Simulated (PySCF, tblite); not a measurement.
**C₅H₆BClN₂: geometry, infrared bands and NMR shifts**

What infrared bands and NMR shifts should C₅H₆BClN₂ (`N#C[C@@H]1C#[N+][B@H-]1CCCl`) show?

The runs use tblite 0.8.0 and PySCF 2.14.0, with density-fitted response routines of our own; the level of theory stands in each step. All values are computed, except where a source is named. Atoms are numbered from 0 throughout.

### 1 The starting structure

15 atoms, charge 0, multiplicity 1; geometry from: force field or distance geometry start.

Bonds of the start (Å): N0–C1 1.15, C1–C2 1.47, C2–C3 1.44, C3–N4 1.13, N4–B5 1.53, B5–C6 1.63, C6–C7 1.52, C7–Cl8 1.78, B5–C2 1.64, C2–H9 1.10, B5–H10 1.20, C6–H11 1.11, C6–H12 1.10, C7–H13 1.11, C7–H14 1.12.

### 2 Geometry optimisation with GFN2-xTB

Job settings and geometry (Å):

```
{"job": {"kind": "relax", "xc": "GFN2-xTB", "basis": "xTB"}, "charge": 0, "multiplicity": 1}
N     -4.437500    -0.443100     1.808800
C     -3.424000    -0.057300     1.423800
C     -2.108600     0.412200     0.960300
C     -1.966600     1.832100     1.115800
N     -1.965800     2.525300     0.220300
B     -2.173300     1.186100    -0.485400
C     -0.925500     0.825300    -1.463800
C     -1.100000    -0.551100    -2.088800
Cl     0.273200    -0.919800    -3.166100
H     -1.217900    -0.176500     1.217100
H     -3.233000     1.129500    -1.043300
H      0.019700     0.842900    -0.880900
H     -0.875200     1.592600    -2.249700
H     -1.149800    -1.340000    -1.309100
H     -2.044200    -0.577200    -2.691200
```

Run with:

```console
$ OMP_NUM_THREADS=1 python probes_run.py task.json out
```

The driver reads the jobs from task.json and runs them one after another.

Log:

```text
step      E/eV     max force
  0    -686.59170    9.231
  1    -686.33519    9.642
  2    -687.16559    4.205
  3    -687.26437    5.952
  4    -687.40834    2.325
  5    -687.40782    3.591
  6    -687.49888    0.952
  7    -687.52937    0.652
  8    -687.55545    0.517
  9    -687.57156    0.375
 10    -687.59509    0.562
 11    -687.63169    1.076
 12    -687.66675    1.119
 13    -687.72649    0.579
 14    -687.78758    0.943
 15    -687.79289    2.748
 16    -687.84307    0.977
 17    -687.87679    0.599
 18    -687.94122    1.193
 19    -687.97212    0.922
 20    -688.00984    0.418
 21    -688.03515    0.472
 22    -688.06018    0.958
 23    -688.08614    0.690
 24    -688.11026    0.896
 25    -688.12957    0.338
 26    -688.13934    0.274
 27    -688.15289    0.431
 28    -688.16151    0.404
 29    -688.17600    0.363
 30    -688.18705    0.236
 31    -688.19413    0.197
 32    -688.19848    0.200
 33    -688.20199    0.202
 34    -688.20385    0.159
 35    -688.20544    0.147
 36    -688.20736    0.176
 37    -688.20955    0.122
 38    -688.21151    0.107
 39    -688.21310    0.137
 40    -688.21447    0.163
 41    -688.21562    0.148
 42    -688.21643    0.069
 43    -688.21698    0.080
 44    -688.21748    0.097
 45    -688.21795    0.091
 46    -688.21833    0.047
 47    -688.21863    0.052
 48    -688.21892    0.061
 49    -688.21929    0.066
 50    -688.21974    0.054
 51    -688.22018    0.052
 52    -688.22048    0.043
 53    -688.22068    0.048
 54    -688.22087    0.041
 55    -688.22105    0.035
 56    -688.22119    0.028
 57    -688.22128    0.033
 58    -688.22136    0.031
 59    -688.22143    0.023
 60    -688.22149    0.019
 61    -688.22153    0.020
 62    -688.22157    0.017
 63    -688.22163    0.025
 64    -688.22172    0.031
 65    -688.22185    0.050
 66    -688.22200    0.053
 67    -688.22216    0.037
 68    -688.22234    0.033
 69    -688.22258    0.050
 70    -688.22293    0.093
 71    -688.22336    0.115
 72    -688.22378    0.093
 73    -688.22413    0.059
 74    -688.22446    0.063
 75    -688.22481    0.076
 76    -688.22521    0.072
 77    -688.22565    0.062
 78    -688.22617    0.062
 79    -688.22682    0.117
 80    -688.22772    0.149
 81    -688.22900    0.129
 82    -688.23061    0.129
 83    -688.23183    0.219
 84    -688.22834    0.303
 85    -688.23462    0.129
 86    -688.23601    0.151
 87    -688.23501    0.285
 88    -688.24156    0.190
 89    -688.24405    0.184
 90    -688.24179    0.346
 91    -688.25048    0.221
 92    -688.25312    0.196
 93    -688.25627    0.271
 94    -688.25920    0.201
 95    -688.26059    0.123
 96    -688.26335    0.069
 97    -688.26419    0.081
 98    -688.26517    0.109
 99    -688.26578    0.068
100    -688.26666    0.071
101    -688.26742    0.101
102    -688.26813    0.109
103    -688.26874    0.149
104    -688.26944    0.113
105    -688.27028    0.167
106    -688.27156    0.139
107    -688.27336    0.129
108    -688.27564    0.125
109    -688.27687    0.112
110    -688.27817    0.130
111    -688.27851    0.163
112    -688.27879    0.153
113    -688.27940    0.047
114    -688.27964    0.045
115    -688.28012    0.091
116    -688.28071    0.109
117    -688.28172    0.077
118    -688.28349    0.169
119    -688.28590    0.181
120    -688.28851    0.168
121    -688.29126    0.146
122    -688.29291    0.139
123    -688.29441    0.094
124    -688.29527    0.058
125    -688.29611    0.078
126    -688.29666    0.071
127    -688.29717    0.053
128    -688.29755    0.052
129    -688.29781    0.040
130    -688.29801    0.032
131    -688.29810    0.041
132    -688.29818    0.036
133    -688.29825    0.025
134    -688.29841    0.030
135    -688.29851    0.030
136    -688.29861    0.030
137    -688.29867    0.026
138    -688.29872    0.019
139    -688.29878    0.021
140    -688.29888    0.037
141    -688.29904    0.045
142    -688.29930    0.058
143    -688.29961    0.044
144    -688.29993    0.041
145    -688.30005    0.057
146    -688.30023    0.040
147    -688.30030    0.034
148    -688.30035    0.015
149    -688.30038    0.015
150    -688.30041    0.013
151    -688.30044    0.017
152    -688.30047    0.014
153    -688.30051    0.020
154    -688.30056    0.022
155    -688.30061    0.018
156    -688.30064    0.027
157    -688.30067    0.013
158    -688.30070    0.014
159    -688.30073    0.017
160    -688.30076    0.020
161    -688.30081    0.029
162    -688.30086    0.027
163    -688.30093    0.027
164    -688.30105    0.029
165    -688.30123    0.038
166    -688.30145    0.039
167    -688.30162    0.033
168    -688.30137    0.077
169    -688.30190    0.031
170    -688.30200    0.024
171    -688.30223    0.028
172    -688.30237    0.040
173    -688.30257    0.050
174    -688.30284    0.028
175    -688.30315    0.048
176    -688.30317    0.115
177    -688.30297    0.149
178    -688.30330    0.102
179    -688.30337    0.220
180    -688.30372    0.033
181    -688.30382    0.030
182    -688.30389    0.025
183    -688.30403    0.040
184    -688.30409    0.031
185    -688.30416    0.025
186    -688.30429    0.032
187    -688.30444    0.030
188    -688.30451    0.034
189    -688.30459    0.042
190    -688.30468    0.041
191    -688.30478    0.025
192    -688.30488    0.043
193    -688.30492    0.034
194    -688.30498    0.036
195    -688.30503    0.047
196    -688.30506    0.021
197    -688.30508    0.018
198    -688.30510    0.016
199    -688.30512    0.024
200    -688.30515    0.019
201    -688.30517    0.021
202    -688.30521    0.018
203    -688.30523    0.015
204    -688.30524    0.012
205    -688.30525    0.013
206    -688.30525    0.012
207    -688.30526    0.014
208    -688.30527    0.013
209    -688.30528    0.012
210    -688.30529    0.008
```

The steps of the relaxation: (not every step is listed) (the energy doesn't fall at every step)

```
step  energy from step 0 (eV)  largest force (eV/Å)
   0                   0.0000                9.2308
   1                   0.2565                9.6424
   2                  -0.5739                4.2054
   3                  -0.6727                5.9516
   4                  -0.8166                2.3248
   5                  -0.8161                3.5911
   6                  -0.9072                0.9517
   7                  -0.9377                0.6520
   8                  -0.9638                0.5173
  27                  -1.5612                0.4313
  46                  -1.6266                0.0474
  65                  -1.6302                0.0497
  84                  -1.6366                0.3026
 103                  -1.6770                0.1494
 122                  -1.7012                0.1392
 141                  -1.7073                0.0449
 160                  -1.7091                0.0202
 179                  -1.7117                0.2201
 198                  -1.7134                0.0162
 205                  -1.7136                0.0132
 206                  -1.7136                0.0121
 207                  -1.7136                0.0145
 208                  -1.7136                0.0125
 209                  -1.7136                0.0118
 210                  -1.7136                0.0081
```

Distances of close pairs at the start and the end, largest changes first:

```
  bond  before (Å)  after (Å)  change (Å)
 N4–B5       1.528      3.417      +1.889
 C3–B5       1.739      2.455      +0.716
 B5–C6       1.626      1.566      -0.061
 C2–B5       1.641      1.603      -0.038
C7–H14       1.120      1.089      -0.031
B5–H10       1.199      1.169      -0.030
 C1–C2       1.472      1.446      -0.025
C7–H13       1.110      1.089      -0.021
```

The next job starts from the end point, and lists it.

### 3 Harmonic vibrations with GFN2-xTB

Job settings and geometry (Å):

```
{"job": {"kind": "ir", "xc": "GFN2-xTB", "basis": "xTB"}, "charge": 0, "multiplicity": 1}
N     -3.921974    -0.251861     2.472313
C     -3.168065     0.286159     1.804795
C     -2.198911     0.939492     0.953175
C     -2.530541     2.347453     0.882338
N     -2.779350     3.459670     0.815607
B     -2.255327     0.368741    -0.544226
C     -0.902500     0.024467    -1.253212
C     -1.012794    -0.400283    -2.710816
Cl     0.604357    -0.785228    -3.382127
H     -1.211127     0.849360     1.422316
H     -3.297216     0.246583    -1.059336
H     -0.401020    -0.776495    -0.696681
H     -0.213197     0.873980    -1.186757
H     -1.618130    -1.298883    -2.821512
H     -1.422781     0.397782    -3.328127
```

Log:

```text
mode    cm-1     km/mol
  1       7.7      2.77
  2      39.7      0.08
  3      88.5     13.26
  4      89.0      4.00
  5     109.0      6.64
  6     183.5      2.15
  7     187.7      5.92
  8     286.2      5.14
  9     345.3      1.47
 10     378.0      2.22
 11     428.5      4.21
 12     507.5      0.39
 13     516.9      2.31
 14     558.6      5.54
 15     720.3      7.08
 16     756.9     85.51
 17     892.0     28.50
 18     899.4     13.43
 19     962.8     19.23
 20     975.4     15.54
 21    1017.4     27.68
 22    1034.1     25.02
 23    1084.4      3.46
 24    1088.7      3.69
 25    1151.5    178.49
 26    1198.0     56.22
 27    1224.5     26.63
 28    1233.0      2.32
 29    1294.1    163.75
 30    1425.9     22.65
 31    1442.9      0.38
 32    2395.1    334.01
 33    2417.2    197.97
 34    2675.0     65.24
 35    2915.2      5.18
 36    2919.2      4.22
 37    2949.5      3.89
 38    2993.2      4.90
 39    2994.1      4.69
```

The strongest bands and the atoms that carry them (share of the mass-weighted mode):

```
cm⁻¹  km/mol                                  atoms
 757    85.5  H10 25 %, B5 22 %, H13 12 %, H14 12 %
 892    28.5  H14 18 %, H13 17 %, H11 14 %, C7 14 %
1152   178.5              H9 35 %, C2 21 %, B5 19 %
1198    56.2                       H9 46 %, C2 38 %
1294   163.8  C6 26 %, H12 25 %, H11 19 %, H13 11 %
2395   334.0     C3 35 %, N4 24 %, C1 24 %, N0 16 %
2417   198.0     C1 36 %, C3 24 %, N0 24 %, N4 16 %
2675    65.2                               H10 92 %
```

The optimised geometry no longer has the bonds of the starting formula, so what follows describes that rearranged structure.

### 4 Nuclear shieldings: PBE0/pcSseg-1

Settings changed since step 3:

```diff
@@ -1,2 +1,2 @@
-{"job": {"kind": "ir", "xc": "GFN2-xTB", "basis": "xTB"}, "charge": 0, "multiplicity": 1}
+{"job": {"kind": "nmr", "xc": "PBE0", "basis": "pcSseg-1"}, "charge": 0, "multiplicity": 1}
 N     -3.921974    -0.251861     2.472313
```

Method: GIAO PBE0/pcSseg-1 NMR shielding, non-relativistic, gas phase.

Log:

```text
coarse grid: 13984 points
cycle   1  E = -787.8798440318  dE =  1.187e+00  |g| = 6.564e-01  |ddm| = 3.642e+00
cycle   2  E = -787.4436445671  dE =  4.362e-01  |g| = 1.562e+00  |ddm| = 1.855e+00
cycle   3  E = -787.9851009787  dE = -5.415e-01  |g| = 1.207e-01  |ddm| = 1.281e+00
cycle   4  E = -787.9880759539  dE = -2.975e-03  |g| = 5.118e-02  |ddm| = 1.401e-01
cycle   5  E = -787.9886239544  dE = -5.480e-04  |g| = 1.145e-02  |ddm| = 4.582e-02
cycle   6  E = -787.9886550458  dE = -3.109e-05  |g| = 2.506e-03  |ddm| = 1.104e-02
cycle   7  E = -787.9886562031  dE = -1.157e-06  |g| = 1.253e-03  |ddm| = 3.077e-03
final grid: 133216 points
cycle   8  E = -788.0372082047  dE = -3.929e-05  |g| = 7.602e-03  |ddm| = 2.917e-02
cycle   9  E = -788.0372021340  dE =  6.071e-06  |g| = 8.980e-03  |ddm| = 1.374e-02
cycle  10  E = -788.0372216377  dE = -1.950e-05  |g| = 1.906e-03  |ddm| = 8.136e-03
cycle  11  E = -788.0372223098  dE = -6.721e-07  |g| = 6.608e-04  |ddm| = 1.705e-03
cycle  12  E = -788.0372223989  dE = -8.901e-08  |g| = 1.325e-04  |ddm| = 5.307e-04
cycle  13  E = -788.0372224016  dE = -2.712e-09  |g| = 8.303e-05  |ddm| = 1.346e-04
cycle  14  E = -788.0372224029  dE = -1.349e-09  |g| = 2.415e-05  |ddm| = 6.845e-05
cycle  15  E = -788.0372224030  dE = -1.237e-10  |g| = 4.858e-06  |ddm| = 1.750e-05
converged SCF energy = -788.0372224030

GIAO shielding tensors (ppm)
atom      isotropic    diamagn.    paramagn.     s11        s22        s33       span
  0 N      -42.052     336.601    -378.653   -214.894   -206.962    295.700    510.594
  1 C       71.563     256.937    -185.374    -41.864    -36.264    292.817    334.681
  2 C      171.622     241.560     -69.937    157.439    170.203    187.225     29.786
  3 C       74.599     257.800    -183.201    -38.064    -30.657    292.517    330.581
  4 N      -47.532     336.644    -384.176   -223.257   -214.921    295.581    518.838
  5 B       19.227     187.990    -168.763    -63.746      6.458    114.968    178.714
  6 C      144.119     254.367    -110.248    117.678    140.161    174.520     56.843
  7 C      137.875     243.807    -105.932    103.997    134.496    175.133     71.136
  8 Cl     819.027    1145.806    -326.779    607.388    773.040   1076.652    469.265
  9 H       28.189      30.948      -2.759     25.273     27.100     32.194      6.921
 10 H       24.625      28.120      -3.495     18.719     26.178     28.977     10.259
 11 H       29.771      33.208      -3.438     24.976     30.879     33.458      8.481
 12 H       29.563      33.178      -3.615     25.012     30.286     33.391      8.379
 13 H       27.683      27.634       0.049     21.763     27.431     33.856     12.093
 14 H       27.753      27.394       0.360     21.899     27.588     33.774     11.875
```

Wall time 61 s (1 thread of Arm Neoverse N1, shared host); peak memory 0.84 GiB.

Shifts follow as δ = σ(reference) − σ, with reference shieldings (ppm) from runs at the same level and on the same kind of geometry: 1H TMS 31.72, 13C TMS 186.9, 15N NH3 267.7, 11B BF3·OEt2 100.1, 35Cl HCl 950. The references are single molecules in the gas phase, so shifts against H2O, NH3, PH3, H3PO4 or CFCl3 are not on the usual liquid scales and can be off by tens of ppm. Each atom is listed at this fixed geometry, with no averaging over motion; a spectrum would average atoms that exchange fast.

```
atoms  σ (ppm)  δ (ppm)
   C1     71.6    115.4
   C3     74.6    112.3
   C7    137.9     49.0
   C6    144.1     42.8
   C2    171.6     15.3
  H10    24.62     7.09
  H13    27.68     4.03
  H14    27.75     3.96
   H9    28.19     3.53
  H12    29.56     2.15
  H11    29.77     1.95
   N4    -47.5    315.3
   N0    -42.1    309.8
   B5     19.2     80.8
  Cl8      819      131
```

Charges from the same density, by scheme (e):

```
atoms  Mulliken    IAO  Hirshfeld  ESP fit
   N0     -0.21  -0.21      -0.20    -0.46
   C1      0.14   0.15       0.09     0.49
   C2     -0.47  -0.31      -0.04    -0.56
   C3      0.11   0.15       0.10     0.46
   N4     -0.21  -0.21      -0.20    -0.44
   B5      0.50   0.25       0.22     0.49
   C6     -0.49  -0.41      -0.14    -0.04
   C7     -0.20  -0.22      -0.03    -0.28
  Cl8     -0.15  -0.12      -0.08    -0.15
```

Mayer bond orders: N0–C1 3.05, C1–C2 1.00, C2–C3 1.00, C3–N4 3.04, N4–B5 0.02, B5–C6 1.02, C6–C7 1.02, C7–Cl8 0.99, B5–C2 0.78.


### 5 What came out

```
                                   quantity                                   value
  strongest single infrared mode (GFN2-xTB)                   2395 cm⁻¹, 334 km/mol
               zero-point energy (GFN2-xTB)                           63.5 kcal/mol
     13C shifts against TMS (PBE0/pcSseg-1)      115.4, 112.3, 49.0, 42.8, 15.3 ppm
      1H shifts against TMS (PBE0/pcSseg-1)  7.09, 4.03, 3.96, 3.53, 2.15, 1.95 ppm
     15N shifts against NH3 (PBE0/pcSseg-1)                        315.3, 309.8 ppm
11B shifts against BF3·OEt2 (PBE0/pcSseg-1)                                80.8 ppm
    35Cl shifts against HCl (PBE0/pcSseg-1)                                 131 ppm
```

**Reading.** The optimisation took 210 steps and gained 1.714 eV; among the close pairs (by a distance rule), N4–B5 changed most, from 1.528 to 3.417 Å. No mode is imaginary among the 39: a minimum at this level. The strongest single mode, at 2395 cm⁻¹, moves mainly C3, N4 and C1. Unscaled tight-binding wavenumbers are off by several per cent, some by more. Its intensities can rank the bands wrongly. The structure rearranged or came apart on optimisation; the results belong to the end geometry, not to the formula as drawn. Shifts at one fixed geometry are not the observed spectrum, which averages over the motion.
